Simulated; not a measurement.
# BeAu2S2: what a guessed cell relaxes into, part 2 of 4

Aim: relax a trial structure of BeAu2S2 and see where it ends.

DFT PBE, scalar-relativistic, plane waves, PAW. The steps go on from the part before.

## (4) Rough relaxation on the coarse mesh

The input, input.yaml:

```yaml
crystal:
  lattice:
    - [4.25868281, 0.0, 0.0]
    - [-2.12934141, 3.6881275, 0.0]
    - [0.0, 0.0, 7.13210561]
  atoms:
    - { symbol: Be, position: [0.0, 0.0, 0.81228947] }
    - { symbol: S, position: [0.33333333, 0.66666667, 0.90499684] }
    - { symbol: S, position: [0.66666667, 0.33333333, 0.90499684] }
    - { symbol: Au, position: [0.33333333, 0.66666667, 0.37633294] }
    - { symbol: Au, position: [0.66666667, 0.33333333, 0.37633294] }
basis:
  ecutwfc: 420
kpoints:
  mp_grid: { grid: [6, 6, 4] }
hamiltonian:
  xc: pbe
scf:
  occupations: { method: gaussian, width: 0.1 }
  lower_state_search: "off"
output:
  forces: true
  stress: true
  eigenvalues: true
relax:
  adjacent_minimum: "off"
  f_tol: 0.04
  max_steps: 70
  cell: { stress_tol: 0.4 }
```

On the command line:

```console
$ dft run input.yaml --threads 1 --pin off --max-ram 2560MiB --backend cpu --events-out ev --progress --plain --runs-dir out
```

What it wrote:

```text
Warning: RAYON_NUM_THREADS=1 ignored (pool sized by the plan → 1); use --threads N
Engine: dft, aarch64-unknown-linux-gnu
Pseudopotentials: kind: paw
Pseudopotential: Be, paw, valence charge 2, recommended cutoff 420 eV (normal), Be.paw
Pseudopotential: S, paw, valence charge 6, recommended cutoff 420 eV (normal), S.paw
Pseudopotential: Au, paw, valence charge 19, recommended cutoff 420 eV (normal), Au.paw
Functional definition: PBE
  parameter kappa = 0.804
  parameter beta = 0.06672455060314922
  exchange = pbe_x(kappa = kappa, mu = beta*pi^2/3)
  correlation = pbe_c(beta = beta)
Crystal: 5 atoms, lattice volume = 112.021 Å³
Basis set: ecut = 420 eV, 2165 PW (Γ), exchange–correlation on 60×60×96 points (8 copies of the dense FFT grid, shifted against one another)
Bands: 32, of which v1, the nominal top of the filled ones, is band 26 counted from 1 (25 counted from 0)
Symmetry: 12 space group operations
Space group: P6mm (ITA 183), of the structure as read, at distance tolerance 4.8e-5 Å
k-points: 21 of 144 (time reversal used)
Non-local potential: Be, projectors of the file, l = 0: 2, l = 1: 2, l = 2: 1
Non-local potential: S, projectors of the file, l = 0: 2, l = 1: 2, l = 2: 2
Non-local potential: Au, projectors of the file, l = 0: 3, l = 1: 2, l = 2: 2, l = 3: 1
PAW form: soft (Blöchl's): semilocal exchange-correlation on the pseudo side does not see the compensation charge
PAW one-centre angular grid: Be, 110 points (default); XC on 64 Gauss nodes
PAW one-centre angular grid: S, 110 points (default); XC on 64 Gauss nodes
PAW one-centre angular grid: Au, 590 points (default); XC on 64 Gauss nodes
Initial density: superposition of atomic densities (neutral atoms: chi_scale 0, normalization atom), corrected by the library's trained network
Initial wavefunctions: pseudopotential atomic-orbital guess
Functional: x = pbe(κ = 0.804, μ = 0.2195149727645171), c = pbe(β = 0.06672455060314922)
SCF iter   1: F=—  HF=-28191.385971 eV  |F-HF|=—  |Δ(HF+E_count)|=         —  Δρ=5.64e-3  dr2=6.09e-2  ethr=1.77e-3  ⟨swp⟩=6.4  Hψ=2960  notcnv=0
preconditioner: auto → LDOS  [insulator: Δε(μ)=0.141 eV  Ē_g=7.465 eV  σ=0.100 eV  W_gap=0.67  n_scr=22 (ndim 8)  ℏωp=21.1 eV  f_vac=0.036  D(μ)=1.27/eV (n_scr^D=2)  ε∞_Penn≈9.0  β→1.0]
SCF iter   2: F=—  HF=-28191.380290 eV  |F-HF|=—  |Δ(HF+E_count)|=   5.68e-3  Δρ=3.31e-3  dr2=2.72e-2  ethr=1.17e-4  ⟨swp⟩=2.0  Hψ=1319  notcnv=0  defer=21
SCF iter   3: F=—  HF=-28191.375042 eV  |F-HF|=—  |Δ(HF+E_count)|=   5.25e-3  Δρ=1.26e-3  dr2=6.91e-3  ethr=5.23e-5  ⟨swp⟩=2.0  Hψ=996  notcnv=0  defer=21
SCF iter   4: F=—  HF=-28191.373613 eV  |F-HF|=—  |Δ(HF+E_count)|=   1.43e-3  Δρ=2.70e-4  dr2=1.10e-4  ethr=1.33e-5  ⟨swp⟩=2.0  Hψ=957  notcnv=0  defer=21
SCF iter   5: F=—  HF=-28191.373624 eV  |F-HF|=—  |Δ(HF+E_count)|=   1.13e-5  Δρ=7.54e-5  dr2=7.91e-6  ethr=2.11e-7  ⟨swp⟩=2.0  Hψ=986  notcnv=0  defer=21
SCF iter   6: F=—  HF=-28191.373593 eV  |F-HF|=—  |Δ(HF+E_count)|=   3.12e-5  Δρ=2.27e-5  dr2=5.61e-7  ethr=1.52e-8  ⟨swp⟩=2.0  Hψ=1005  notcnv=0  defer=12
SCF iter   7: F=-28191.373593 eV  HF=-28191.373593 eV  |F-HF|=2.97e-9  |Δ(HF+E_count)|=   3.26e-7  Δρ=6.46e-6  dr2=5.96e-8  ethr=1.92e-10  ⟨swp⟩=9.1  Hψ=2993  notcnv=0
SCF 1 converged in 7 iterations: F = -28191.373593 eV  dr2 = 5.96e-8
relax step   1: F+E_penalty+E_count = -28191.37359343 eV  Δ(F+E_penalty+E_count) = +0.000e0 eV  max|allowed force component| = 9.812e-1 eV/Å  Δτ_max = 0.0000 Å  P = +3.646 GPa  Ω = 112.021 Å³  (7 SCF iters, dr2 threshold 1.00e-7 eV, accepted)
Crystal: 5 atoms, lattice volume = 115.949 Å³
Basis set: ecut = 420 eV, 2297 PW (Γ), exchange–correlation on 60×60×96 points (8 copies of the dense FFT grid, shifted against one another)
Initial density: handed on by an earlier stage of this run
Initial wavefunctions: those handed on with the density
iter 1 solved again at ethr=2.94e-4 eV; its pass at ethr=3.10e-3 eV (dr2=1.53e-1 eV) is discarded
SCF iter   1: F=—  HF=-28191.750774 eV  |F-HF|=—  |Δ(HF+E_count)|=         —  Δρ=9.11e-3  dr2=1.52e-1  ethr=2.94e-4  ⟨swp⟩=1.0  Hψ=3378  notcnv=0
preconditioner: auto → LDOS  [metal: Δε(μ)=0.038 eV  Ē_g=7.367 eV  σ=0.100 eV  W_gap=0.21  n_scr=22 (ndim 8)  ℏωp=20.7 eV  f_vac=0.067  D(μ)=1.57/eV (n_scr^D=2)  β→1.0]
SCF iter   2: F=—  HF=-28191.781544 eV  |F-HF|=—  |Δ(HF+E_count)|=   3.08e-2  Δρ=7.28e-3  dr2=2.33e-1  ethr=2.92e-4  ⟨swp⟩=2.8  Hψ=1246  notcnv=0  defer=2
SCF iter   3: F=—  HF=-28191.734093 eV  |F-HF|=—  |Δ(HF+E_count)|=   4.75e-2  Δρ=1.77e-3  dr2=1.13e-2  ethr=2.92e-4  ⟨swp⟩=2.0  Hψ=1255  notcnv=0  defer=23
SCF iter   4: F=—  HF=-28191.732302 eV  |F-HF|=—  |Δ(HF+E_count)|=   1.79e-3  Δρ=5.16e-4  dr2=3.44e-4  ethr=2.18e-5  ⟨swp⟩=2.0  Hψ=955  notcnv=0  defer=23
SCF iter   5: F=—  HF=-28191.732216 eV  |F-HF|=—  |Δ(HF+E_count)|=   8.59e-5  Δρ=1.61e-4  dr2=2.93e-5  ethr=6.62e-7  ⟨swp⟩=2.0  Hψ=985  notcnv=0  defer=23
SCF iter   6: F=—  HF=-28191.732232 eV  |F-HF|=—  |Δ(HF+E_count)|=   1.60e-5  Δρ=4.44e-5  dr2=3.05e-6  ethr=5.64e-8  ⟨swp⟩=2.0  Hψ=983  notcnv=0  defer=23
SCF iter   7: F=-28191.732233 eV  HF=-28191.732233 eV  |F-HF|=6.91e-10  |Δ(HF+E_count)|=   1.33e-6  Δρ=1.33e-5  dr2=1.88e-7  ethr=9.62e-10  ⟨swp⟩=9.3  Hψ=2985  notcnv=0
SCF 2 converged in 7 iterations: F = -28191.732233 eV  dr2 = 1.88e-7
relax step   2: F+E_penalty+E_count = -28191.73223314 eV  Δ(F+E_penalty+E_count) = -3.586e-1 eV  max|allowed force component| = 3.814e-1 eV/Å  Δτ_max = 0.1952 Å  P = +0.196 GPa  Ω = 115.949 Å³  energy of the carried Pulay correction = -6.421e-4 eV  (7 SCF iters, dr2 threshold 5.00e-7 eV, accepted)
Crystal: 5 atoms, lattice volume = 117.054 Å³
Basis set: ecut = 420 eV, 2321 PW (Γ), exchange–correlation on 60×60×96 points (8 copies of the dense FFT grid, shifted against one another)
iter 1 solved again at ethr=5.06e-5 eV; its pass at ethr=3.10e-3 eV (dr2=2.63e-2 eV) is discarded
SCF iter   1: F=—  HF=-28191.769158 eV  |F-HF|=—  |Δ(HF+E_count)|=         —  Δρ=4.71e-3  dr2=2.40e-2  ethr=5.06e-5  ⟨swp⟩=1.1  Hψ=3355  notcnv=0
preconditioner: auto → LDOS  [insulator: Δε(μ)=0.129 eV  Ē_g=7.231 eV  σ=0.100 eV  W_gap=0.53  n_scr=22 (ndim 8)  ℏωp=20.6 eV  f_vac=0.065  D(μ)=1.32/eV (n_scr^D=2)  ε∞_Penn≈9.1  β→1.0]
SCF iter   2: F=—  HF=-28191.783151 eV  |F-HF|=—  |Δ(HF+E_count)|=   1.40e-2  Δρ=2.92e-3  dr2=2.08e-2  ethr=4.61e-5  ⟨swp⟩=2.1  Hψ=1316  notcnv=0  defer=1
SCF iter   3: F=—  HF=-28191.777160 eV  |F-HF|=—  |Δ(HF+E_count)|=   5.99e-3  Δρ=8.45e-4  dr2=2.26e-3  ethr=4.00e-5  ⟨swp⟩=2.0  Hψ=993  notcnv=0  defer=1
SCF iter   4: F=—  HF=-28191.777077 eV  |F-HF|=—  |Δ(HF+E_count)|=   8.37e-5  Δρ=2.59e-4  dr2=2.18e-4  ethr=4.35e-6  ⟨swp⟩=2.0  Hψ=1018  notcnv=0  defer=1
SCF iter   5: F=—  HF=-28191.776971 eV  |F-HF|=—  |Δ(HF+E_count)|=   1.06e-4  Δρ=5.28e-5  dr2=5.32e-6  ethr=4.20e-7  ⟨swp⟩=2.0  Hψ=990  notcnv=0  defer=1
SCF iter   6: F=—  HF=-28191.776973 eV  |F-HF|=—  |Δ(HF+E_count)|=   2.43e-6  Δρ=2.80e-5  dr2=1.09e-6  ethr=1.02e-8  ⟨swp⟩=2.0  Hψ=1002  notcnv=0  defer=1
SCF iter   7: F=-28191.776973 eV  HF=-28191.776973 eV  |F-HF|=1.61e-8  |Δ(HF+E_count)|=   7.23e-8  Δρ=4.97e-6  dr2=2.56e-8  ethr=9.62e-10  ⟨swp⟩=6.2  Hψ=2669  notcnv=0
SCF 3 converged in 7 iterations: F = -28191.776973 eV  dr2 = 2.56e-8
relax step   3: F+E_penalty+E_count = -28191.77697303 eV  Δ(F+E_penalty+E_count) = -4.474e-2 eV  max|allowed force component| = 1.636e-1 eV/Å  Δτ_max = 0.1605 Å  P = -0.691 GPa  Ω = 117.054 Å³  energy of the carried Pulay correction = -8.188e-4 eV  (7 SCF iters, dr2 threshold 5.00e-7 eV, accepted)
Crystal: 5 atoms, lattice volume = 115.931 Å³
iter 1 solved again at ethr=1.83e-4 eV; its pass at ethr=3.10e-3 eV (dr2=9.51e-2 eV) is discarded
SCF iter   1: F=—  HF=-28191.807029 eV  |F-HF|=—  |Δ(HF+E_count)|=         —  Δρ=9.19e-3  dr2=9.27e-2  ethr=1.83e-4  ⟨swp⟩=1.0  Hψ=3146  notcnv=0
preconditioner: auto → LDOS  [metal: Δε(μ)=0.059 eV  Ē_g=7.233 eV  σ=0.100 eV  W_gap=0.30  n_scr=22 (ndim 8)  ℏωp=20.7 eV  f_vac=0.066  D(μ)=1.78/eV (n_scr^D=8)  β→1.0]
SCF iter   2: F=—  HF=-28191.837588 eV  |F-HF|=—  |Δ(HF+E_count)|=   3.06e-2  Δρ=7.76e-3  dr2=2.45e-1  ethr=1.78e-4  ⟨swp⟩=2.2  Hψ=1310  notcnv=0  recentre
SCF iter   3: F=—  HF=-28191.784084 eV  |F-HF|=—  |Δ(HF+E_count)|=   5.35e-2  Δρ=2.57e-3  dr2=6.99e-3  ethr=1.78e-4  ⟨swp⟩=2.1  Hψ=1159  notcnv=0
SCF iter   4: F=—  HF=-28191.782489 eV  |F-HF|=—  |Δ(HF+E_count)|=   1.59e-3  Δρ=1.90e-4  dr2=3.23e-5  ethr=1.34e-5  ⟨swp⟩=2.0  Hψ=989  notcnv=0
SCF iter   5: F=—  HF=-28191.782364 eV  |F-HF|=—  |Δ(HF+E_count)|=   1.25e-4  Δρ=9.02e-5  dr2=9.23e-6  ethr=6.22e-8  ⟨swp⟩=2.0  Hψ=1175  notcnv=0
SCF iter   6: F=-28191.782363 eV  HF=-28191.782363 eV  |F-HF|=2.39e-7  |Δ(HF+E_count)|=   7.97e-7  Δρ=2.02e-5  dr2=3.72e-7  ethr=9.62e-10  ⟨swp⟩=4.8  Hψ=3127  notcnv=0
SCF 4 converged in 6 iterations: F = -28191.782363 eV  dr2 = 3.72e-7
relax step   4: F+E_penalty+E_count = -28191.78236319 eV  Δ(F+E_penalty+E_count) = -5.390e-3 eV  max|allowed force component| = 5.572e-2 eV/Å  Δτ_max = 0.1155 Å  P = -0.014 GPa  Ω = 115.931 Å³  energy of the carried Pulay correction = -6.391e-4 eV  (6 SCF iters, dr2 threshold 5.00e-7 eV, accepted)
Crystal: 5 atoms, lattice volume = 115.428 Å³
iter 1 solved again at ethr=8.43e-5 eV; its pass at ethr=3.10e-3 eV (dr2=4.38e-2 eV) is discarded
SCF iter   1: F=—  HF=-28191.800162 eV  |F-HF|=—  |Δ(HF+E_count)|=         —  Δρ=6.46e-3  dr2=4.27e-2  ethr=8.43e-5  ⟨swp⟩=1.0  Hψ=3081  notcnv=0
preconditioner: auto → LDOS  [metal: Δε(μ)=0.063 eV  Ē_g=7.244 eV  σ=0.100 eV  W_gap=0.32  n_scr=22 (ndim 8)  ℏωp=20.7 eV  f_vac=0.061  D(μ)=1.67/eV (n_scr^D=2)  β→1.0]
SCF iter   2: F=—  HF=-28191.818301 eV  |F-HF|=—  |Δ(HF+E_count)|=   1.81e-2  Δρ=5.34e-3  dr2=1.13e-1  ethr=8.21e-5  ⟨swp⟩=2.2  Hψ=1301  notcnv=0  recentre
SCF iter   3: F=—  HF=-28191.792298 eV  |F-HF|=—  |Δ(HF+E_count)|=   2.60e-2  Δρ=1.85e-3  dr2=3.62e-3  ethr=8.21e-5  ⟨swp⟩=2.1  Hψ=1218  notcnv=0
SCF iter   4: F=—  HF=-28191.792023 eV  |F-HF|=—  |Δ(HF+E_count)|=   2.75e-4  Δρ=1.79e-4  dr2=3.85e-5  ethr=6.96e-6  ⟨swp⟩=2.0  Hψ=1003  notcnv=0
SCF iter   5: F=—  HF=-28191.792053 eV  |F-HF|=—  |Δ(HF+E_count)|=   3.05e-5  Δρ=5.85e-5  dr2=4.26e-6  ethr=7.40e-8  ⟨swp⟩=2.0  Hψ=1045  notcnv=0
SCF iter   6: F=—  HF=-28191.792055 eV  |F-HF|=—  |Δ(HF+E_count)|=   1.67e-6  Δρ=1.84e-5  dr2=4.13e-7  ethr=8.20e-9  ⟨swp⟩=2.0  Hψ=1005  notcnv=0
SCF iter   7: F=-28191.792055 eV  HF=-28191.792055 eV  |F-HF|=2.95e-8  |Δ(HF+E_count)|=   1.25e-7  Δρ=5.15e-6  dr2=1.58e-8  ethr=3.73e-10  ⟨swp⟩=5.7  Hψ=2663  notcnv=0
SCF 5 converged in 7 iterations: F = -28191.792055 eV  dr2 = 1.58e-8
relax step   5: F+E_penalty+E_count = -28191.79205530 eV  Δ(F+E_penalty+E_count) = -9.692e-3 eV  max|allowed force component| = 8.960e-3 eV/Å  Δτ_max = 0.0933 Å  P = -0.016 GPa  Ω = 115.428 Å³  energy of the carried Pulay correction = -5.582e-4 eV  (7 SCF iters, dr2 threshold 1.94e-7 eV, accepted)
Initial wavefunctions: pseudopotential atomic-orbital guess (no wavefunctions were taken with the density)
iter 1 solved again at ethr=3.95e-7 eV; its pass at ethr=3.10e-3 eV (dr2=2.05e-4 eV) is discarded
SCF iter   1: F=—  HF=-28191.791388 eV  |F-HF|=—  |Δ(HF+E_count)|=         —  Δρ=2.17e-4  dr2=2.22e-6  ethr=3.95e-7  ⟨swp⟩=3.0  Hψ=4524  notcnv=0
preconditioner: auto → LDOS  [metal: Δε(μ)=0.078 eV  Ē_g=7.252 eV  σ=0.100 eV  W_gap=0.38  n_scr=22 (ndim 8)  ℏωp=20.7 eV  f_vac=0.062  D(μ)=1.59/eV (n_scr^D=2)  β→1.0]
SCF iter   2: F=—  HF=-28191.792797 eV  |F-HF|=—  |Δ(HF+E_count)|=   1.41e-3  Δρ=1.51e-5  dr2=2.32e-7  ethr=4.27e-9  ⟨swp⟩=2.0  Hψ=1217  notcnv=0
SCF iter   3: F=—  HF=-28191.792797 eV  |F-HF|=—  |Δ(HF+E_count)|=   1.26e-7  Δρ=3.74e-6  dr2=1.42e-8  ethr=4.46e-10  ⟨swp⟩=2.1  Hψ=1076  notcnv=0
SCF iter   4: F=—  HF=-28191.792797 eV  |F-HF|=—  |Δ(HF+E_count)|=   1.40e-7  Δρ=1.83e-6  dr2=8.27e-9  ethr=6.15e-12  ⟨swp⟩=6.8  Hψ=2823  notcnv=0
SCF iter   5: F=-28191.792797 eV  HF=-28191.792797 eV  |F-HF|=5.49e-10  |Δ(HF+E_count)|=  3.89e-10  Δρ=5.48e-7  dr2=8.43e-10  ethr=6.15e-12  ⟨swp⟩=3.0  Hψ=2426  notcnv=0
SCF 6 converged in 5 iterations: F = -28191.792797 eV  dr2 = 8.43e-10
relax step   6: F+E_penalty+E_count = -28191.79279747 eV  Δ(F+E_penalty+E_count) = -7.422e-4 eV  max|allowed force component| = 9.011e-3 eV/Å  Δτ_max = 0.0000 Å  P = -0.019 GPa  Ω = 115.428 Å³  stress off target by 2.54e-2 GPa  SCF on the basis re-selected at this cell (its energy is not comparable with the rows above)  (5 SCF iters)
basis re-selected at this cell: Δ(F+E_penalty+E_count) = -7.422e-4 eV, ΔP = -0.003 GPa vs the last step (what re-selecting the basis moved, of the pressure what is left beyond the Pulay correction that the steps carried, after the strain that the cell walked since its last selection, with what the two solves' SCF thresholds leave and, on support functions, any second-order correction that the steps lacked; it is no measure of the basis error at this ecutwfc). This SCF's stress stands 2.54e-2 GPa from its target on what of the cell is left free (relax.cell.stress_tol is 4.00e-1 GPa) and its largest allowed force component is 9.01e-3 eV/Å (relax.f_tol is 4.00e-2 eV/Å): within both
SCF converged after 5 iterations
Free energy (F): -28191.792797 eV
Harris-Foulkes:  -28191.792797 eV  (|F-HF|=5.49e-10)
Internal energy: -28191.784841 eV  (E = F + TS)
E sigma→0 (E₀):  -28191.788819 eV
Entropy (-TS):   -0.007956 eV (-1.591 meV/atom)
Fermi energy:    7.214210 eV
--- Per-component energies (eV) ---
  E_band       = -864.700858
  E_kinetic    = 1434.628160
  E_local      = -7688.282956  (includes V_loc(G=0)·N_el)
  E_nonlocal   = 210.203934
  E_hartree    = 3326.539552
  E_xc         = -664.348398
  E_vxc        = -738.406698  (∫ρ·V_xc dr)
  E_paw        = -20673.517687  (= ΣΔE_a)
  E_vpaw       = -735.925019  (= ΣTr[D̂ρ^β])
  E_aug_tail   = 0.002887  (compensation charges beyond the density's cutoff)
  E_ewald      = -4137.010333
  E_smearing   = -0.007956  (= −TS)
  E_closure    = 0.000000  (closes the sum)
  Σ components = -28191.792797   (vs F -28191.792797, Δ=0.00e0)
--- Forces (eV/Å), atoms counted from 1 ---
  atom   1  Be     0.00000000     0.00000000     0.00753814
  atom   2  S      0.00000000    -0.00000000     0.00522796
  atom   3  S     -0.00000000    -0.00000000     0.00522796
  atom   4  Au    -0.00000000    -0.00000000    -0.00901986
  atom   5  Au     0.00000000     0.00000000    -0.00901986
  max |Σ_I F_I| component: 4.57e-5 eV/Å
--- Stress (GPa, compression-positive) ---
       -0.025352      -0.000000       0.000000
       -0.000000      -0.025352       0.000000
        0.000000       0.000000      -0.006118
  P = ⅓ Tr σ = -0.0189 GPa (-0.189 kbar)
--- Band table (eV; the first three rows and the last of 21) ---
  k-point 0: bands = ["-97.2286", "-97.1835", "-48.9747", "-48.9747", "-48.6234", "-48.6234", "-48.4336", "-48.3587", "-7.8774", "-2.5350", "1.1871", "2.2767", "2.2767", "2.8643", "3.4207", "3.4207", "3.5733", "3.5733", "3.9559", "3.9559", "4.2675", "4.7380", "4.7380", "5.4795", "5.4795", "5.5667", "7.3734", "8.3860", "10.5846", "12.5619", "15.1182", "15.1182"]
  k-point 1: bands = ["-97.2286", "-97.1835", "-48.9747", "-48.9747", "-48.6234", "-48.6234", "-48.4336", "-48.3587", "-7.8753", "-2.5324", "1.1143", "2.2671", "2.2671", "2.6685", "3.4178", "3.4178", "3.5928", "3.5928", "3.9621", "3.9621", "4.7156", "4.7156", "4.8754", "5.4511", "5.4988", "5.4988", "7.5421", "8.2483", "10.0603", "12.0491", "14.5254", "14.5254"]
  k-point 2: bands = ["-97.2286", "-97.1835", "-48.9747", "-48.9747", "-48.6234", "-48.6234", "-48.4336", "-48.3587", "-7.8733", "-2.5298", "1.0422", "2.2577", "2.2577", "2.5510", "3.4156", "3.4156", "3.6116", "3.6116", "3.9685", "3.9685", "4.6938", "4.6938", "5.3507", "5.5172", "5.5172", "5.5443", "7.6969", "7.9358", "9.5486", "11.8572", "14.2305", "14.2305"]
  k-point 20: bands = ["-97.2061", "-97.2061", "-49.0111", "-48.8001", "-48.8001", "-48.5859", "-48.3962", "-48.3962", "-5.9437", "-5.9437", "-0.0377", "1.7295", "2.5585", "2.5585", "3.1508", "4.0740", "4.0740", "4.2778", "4.2778", "5.1504", "5.1504", "5.8075", "5.8075", "5.9607", "6.9678", "7.4763", "7.4763", "7.9474", "8.7262", "10.1734", "10.6551", "12.7895"]
--- Relaxed structure (5 steps of the walk, 5 accepted, 1 SCFs on fresh bases) ---
  F+E_penalty+E_count = -28191.79279747 eV   max|allowed force component| = 9.011e-3 eV/Å   (the final SCF, on the basis selected at the relaxed cell)
  cell:  # Å, volume = 115.4279 Å³
    - [4.365532582793784, 2.959179430677607e-9, -6.625338814286035e-28]
    - [-2.182766293959616, 3.7806621162685206, -8.464600410826112e-19]
    - [2.137075435197655e-33, -1.6368854953931111e-18, 6.993676790032606]
  atoms:
    - { symbol: Be, position: [-1.0732506414401928e-18, -2.14650128036024e-18, 0.8722769106650196] }
    - { symbol: S, position: [0.3333333333333332, 0.6666666666666664, 0.8736329049490158] }
    - { symbol: S, position: [0.6666666666666664, 0.33333333333333326, 0.8736329049490158] }
    - { symbol: Au, position: [0.3333333333333332, 0.6666666666666664, 0.3777031547184738] }
    - { symbol: Au, position: [0.6666666666666664, 0.33333333333333326, 0.3777031547184738] }
```

Run time: 38 s. Hardware: 1 thread of Arm Neoverse V2, shared host; peak memory 0.36 GiB.

Step by step:

| step | E - E(step 1) (eV/cell) | largest force component (eV/Å) | pressure (GPa) | volume (Å³) |
| --- | --- | --- | --- | --- |
| 1 | 0.0000 | 0.9812 | 3.65 | 112.02 |
| 2 | -0.3586 | 0.3814 | 0.20 | 115.95 |
| 3 | -0.4034 | 0.1636 | -0.69 | 117.05 |
| 4 | -0.4088 | 0.0557 | -0.01 | 115.93 |
| 5 | -0.4185 | 0.0090 | -0.02 | 115.43 |
| 6 | -0.4192 | 0.0090 | -0.02 | 115.43 |

Step 1 is the start. Step 6 repeats the geometry before it on a plane-wave basis chosen anew for that cell, so its energy need not be comparable with the rows above.

|  | before | after | change |
| --- | --- | --- | --- |
| a (Å) | 4.259 | 4.366 | +2.5 % |
| b (Å) | 4.259 | 4.366 | +2.5 % |
| c (Å) | 7.132 | 6.994 | -1.9 % |
| volume (Å³/atom) | 22.40 | 23.09 | +3.0 % |
| shortest distance (Å) | 2.459 | 2.520 | +2.5 % |
| space group (0.01 Å) | P6mm | P6mm | same |

The run keeps the 12 symmetry operations of the start, so it could not have lowered the symmetry.

## (5) Spin check on a coarse mesh

The input, input.yaml:

```yaml
crystal:
  lattice:
    - [4.3655325828, 0.0, 0.0]
    - [-2.1827662914, 3.7806621177, 0.0]
    - [0.0, 0.0, 6.99367679]
  atoms:
    - { symbol: Be, position: [0.0, 0.0, 0.8722769107] }
    - { symbol: S, position: [0.3333333333, 0.6666666667, 0.8736329049] }
    - { symbol: S, position: [0.6666666667, 0.3333333333, 0.8736329049] }
    - { symbol: Au, position: [0.3333333333, 0.6666666667, 0.3777031547], spin: 1.0 }
    - { symbol: Au, position: [0.6666666667, 0.3333333333, 0.3777031547], spin: 1.0 }
basis:
  ecutwfc: 420
kpoints:
  mp_grid: { grid: [6, 6, 4] }
hamiltonian:
  xc: pbe
scf:
  occupations: { method: gaussian, width: 0.1 }
  lower_state_search: "off"
output:
  forces: true
  stress: true
  eigenvalues: true
  populations: true
magnetization:
  spin_polarized: true
```

On the command line:

```console
$ dft run input.yaml --threads 1 --pin off --max-ram 2560MiB --backend cpu --events-out ev --progress --plain --runs-dir out
```

What it wrote, cut to the lines that bear on the results:

```text
[...]
SCF converged after 15 iterations
Magnetization: -0.0000 μB (26.0000 up, 26.0000 down)
Absolute magnetization: 0.0000 μB (∫|ρ↑−ρ↓|, with the PAW one-centre terms)
Spin contamination: 0.0000 ħ² per cell (⟨S²⟩ above its minimum at these occupations)
[...]
        0.000000      -0.025372       0.000000
       -0.000000       0.000000      -0.006101
  P = ⅓ Tr σ = -0.0189 GPa (-0.189 kbar)
--- Band table (eV; the first three rows and the last of 42) ---
[...]
--- Löwdin populations: 5 sites ---
  site symbol       q [e]    m [muB]
     0     Be      0.6872     0.0000
     1      S      6.4216    -0.0000
     2      S      6.4216    -0.0000
     3     Au     18.9437    -0.0000
     4     Au     18.9437    -0.0000
  spilling = 0.011197 (of n_electrons = 52.000000)
```

Wall time 23 s (1 thread of Arm Neoverse V2, shared host); peak memory 0.4 GiB.

Per atom:

```csv
atom,Löwdin electrons
Be1,0.69
S2,6.42
S3,6.42
Au4,18.94
Au5,18.94
```

The Löwdin counts miss 0.58 of the 52 electrons, which the atomic orbitals do not span, so they are no charges.

The same cell is solved with trial moments on Au. The largest site moment that stays is 0.00 μB and the cell's total 0.00 μB. The workflow keeps spin only above 0.25 μB on a site, so the next run goes without spin.

[end of part 2 of 4]
